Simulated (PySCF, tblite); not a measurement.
**C₆H₈NSe radical: geometry, infrared bands and EPR parameters**

Aim: predict the infrared bands and EPR parameters of C₆H₈NSe radical (`C=C[C@@H]1[Se]C=C[C]1N`).

Programs: tblite 0.8.0 and PySCF 2.14.0, with density-fitted response routines of our own. Each step states its level of theory. These are calculated values for one molecule in the gas phase, unless marked as measured. Atoms are numbered from 0 throughout.

## 1. Starting geometry

16 atoms, charge 0, multiplicity 2; geometry from: force field or distance geometry start.

Bonds of the start (Å): C0–C1 1.34, C1–C2 1.50, C2–Se3 1.97, Se3–C4 1.95, C4–C5 1.33, C5–C6 1.44, C6–N7 1.48, C6–C2 1.49, C0–H8 1.09, C0–H9 1.09, C1–H10 1.08, C2–H11 1.08, C4–H12 1.09, C5–H13 1.11, N7–H14 1.03, N7–H15 1.04.

## 2. Optimising the geometry with GFN2-xTB

Job settings and geometry (Å):

```
{"job": {"kind": "relax", "xc": "GFN2-xTB", "basis": "xTB"}, "charge": 0, "multiplicity": 2}
C      2.792300     0.010600     0.020500
C      1.625000    -0.600000    -0.225700
C      0.406700    -0.338800     0.616500
Se    -0.432700    -2.120100     0.758900
C     -2.203300    -1.314800     0.628600
C     -2.033600    -0.093700     0.135900
C     -0.681300     0.324800    -0.151400
N     -0.621800     1.764000     0.171200
H      2.917300     0.740600     0.819400
H      3.608500    -0.262600    -0.641100
H      1.493700    -1.335200    -1.011000
H      0.615200     0.051200     1.604900
H     -3.152100    -1.774700     0.896300
H     -2.916500     0.560700    -0.029200
H      0.143500     2.241000    -0.333800
H     -1.568300     2.156000    -0.003900
```

On the command line:

```bash
$ OMP_NUM_THREADS=1 python probes_run.py task.json out
```

The driver reads the jobs from task.json and runs them one after another.

**Question.** This job is followed by: GFN2-xTB harmonic vibrations, gas phase; UKS B3LYP, def2-TZVP-core on Se, pcH-1 on C H N, non-relativistic, mean-field spin-orbit, GIAO. What will the session give for the following? strongest single infrared mode (GFN2-xTB); zero-point energy (GFN2-xTB); g(iso) (B3LYP); ⟨S²⟩; largest a(iso) (averaged by class); potential on the surface of density 0.002 e/bohr³, 1st and 99th percentile.

As calculated:

| quantity | value |
| --- | --- |
| strongest single infrared mode (GFN2-xTB) | 671 cm⁻¹, 327 km/mol |
| zero-point energy (GFN2-xTB) | 75.7 kcal/mol |
| g(iso) (B3LYP) | 2.00620 |
| ⟨S²⟩ | 0.770 (exact 0.75) |
| largest a(iso) (averaged by class) | 13C on C4, 63.6 MHz |
| potential on the surface of density 0.002 e/bohr³, 1st and 99th percentile | -1.04 V and 1.76 V |

In words: The optimisation took 93 steps and gained 1.340 eV; among the close pairs (by a distance rule), C6–N7 changed most, from 1.476 to 1.386 Å. All 42 modes are real, so the xTB geometry is a minimum. The strongest single mode, at 671 cm⁻¹, is carried by H15, H14, N7. GFN2-xTB is a fitted tight-binding method: band positions and strengths are rough. Its intensities can rank the bands wrongly. The largest spin populations lie on C4 (0.61 e), C6 (0.45 e). The isotropic g lies 3.9 ppt above the free-electron value. The hyperfine terms hold no scalar relativity, which the heavier nuclei need. These values are for one conformer; the search (at its own cheap level) found 1 more, at 0.50 kcal/mol, and measured spectra average over such forms.

Wall-clock with 16 atoms in the input: PySCF, 4.9 min, on one thread of Arm Neoverse V1. Time covers all that its run computed. The hosts were shared with other jobs, which can slow a run.
